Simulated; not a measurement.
# BeO: vertical energies of changing the electron count in Python

The task is vertical energies of changing the electron count, for BeO.

All numbers are computed with an electronic-structure code through its Python package. Level of theory: r2SCAN/aug-cc-pVDZ.

### 1 Starting point

Bond lengths: Be1–O2 1.560 Å.

The script holds or builds the structure itself.

### 2 Script

run_ip.py

```python
'''Vertical ionisation energy and electron affinity of BeO.'''

import dft as az


def single_point(molecule, charge=0, unpaired=0):
    calc = molecule.calculation().basis(gaussian='aug-cc-pVDZ').functional('r2scan')
    if charge:
        calc = calc.charge(charge)
    if unpaired:
        calc = calc.spin('collinear', total=unpaired)
    return calc.run(threads=1, backend='cpu').report['free_energy_ev']

geometry = (
    az.Crystal.molecule()
    .atom('Be', (0.0, 0.0, 0.0))
    .atom('O', (0.0, 0.0, 1.56))
)

# delta-SCF style differences, no relaxation
parent = single_point(geometry, 0, 0)
cation = single_point(geometry, 1, 1)
print(f'E(N)   = {parent:.5f} eV')
print(f'E(N-1) = {cation:.5f} eV  (1 unpaired)')
print(f'vertical ionisation energy {cation - parent:.3f} eV')
anion = single_point(geometry, -1, 1)
print(f'E(N+1) = {anion:.5f} eV  (1 unpaired)')
print(f'vertical electron affinity {parent - anion:.3f} eV' + ('' if anion < parent else ' (unbound in this basis)'))
print(f'fundamental gap IP - EA = {cation + anion - 2 * parent:.3f} eV')
```

### 3 The input behind the calls

The engine receives this input (first run):

```yaml
crystal:
  periodic: [false, false, false]
  atoms:
    - { symbol: Be, position_ang: [0.0, 0.0, 0.0] }
    - { symbol: O, position_ang: [0.0, 0.0, 1.56] }
basis:
  gaussian:
    orbitals: aug-cc-pVDZ
hamiltonian:
  xc: r2scan
```

### 4 Launch

Launch:

```
> python run_ip.py
```

What it wrote:

```text
E(N)   = -2444.46184 eV
E(N-1) = -2435.25435 eV  (1 unpaired)
vertical ionisation energy 9.207 eV
E(N+1) = -2447.08458 eV  (1 unpaired)
vertical electron affinity 2.623 eV
fundamental gap IP - EA = 6.585 eV
```

It took 14 s on 1 thread of Arm Neoverse N1, shared host; peak memory 0.17 GiB.

### 5 What changed from run to run

The engine's inputs for the other runs:

Run 2, against run 1:

```diff
@@ -10,0 +11,4 @@
+magnetization:
+  spin_polarized: true
+  initial_magnetization: 1.0
+total_charge: 1.0
```

Run 3, against run 1:

```diff
@@ -10,0 +11,4 @@
+magnetization:
+  spin_polarized: true
+  initial_magnetization: 1.0
+total_charge: -1.0
```

### 6 What each run gave

One row for each of the 3 runs:

| run | system | unpaired or total moment | energy (eV) | <S²> | SCF cycles | CPU time (s) |
| --- | --- | --- | --- | --- | --- | --- |
| 1 | BeO | not set | -2444.4618 | 0.00 | 32 | 2.8 |
| 2 | BeO, charge +1 | 1 | -2435.2544 | 0.76 | 26 | 3.4 |
| 3 | BeO, charge -1 | 1 | -2447.0846 | 0.76 | 57 | 7.3 |

Totals carry meaning only in balanced differences at one level of theory.

### 7 Outcome

| quantity | value |
| --- | --- |
| vertical ionisation energy | 9.207 eV |
| vertical electron affinity | 2.623 eV |
| runs compared | 3 |

What this shows: The ionisation energy is a difference of two total energies at the neutral geometry. The anion lies below the neutral molecule at this geometry. At this unrelaxed geometry removing an electron costs 9.21 eV and adding one releases 2.62 eV. Notes:
- The geometry is a force-field or estimated start, not a minimum of this method, and the basis set is short of its limit. All parts are taken at fixed geometry, without zero-point energy. At an unrelaxed start these energies can be a whole eV from those at the minimum, and a small affinity can change sign.
- The spin state was assumed, and another may lie lower.
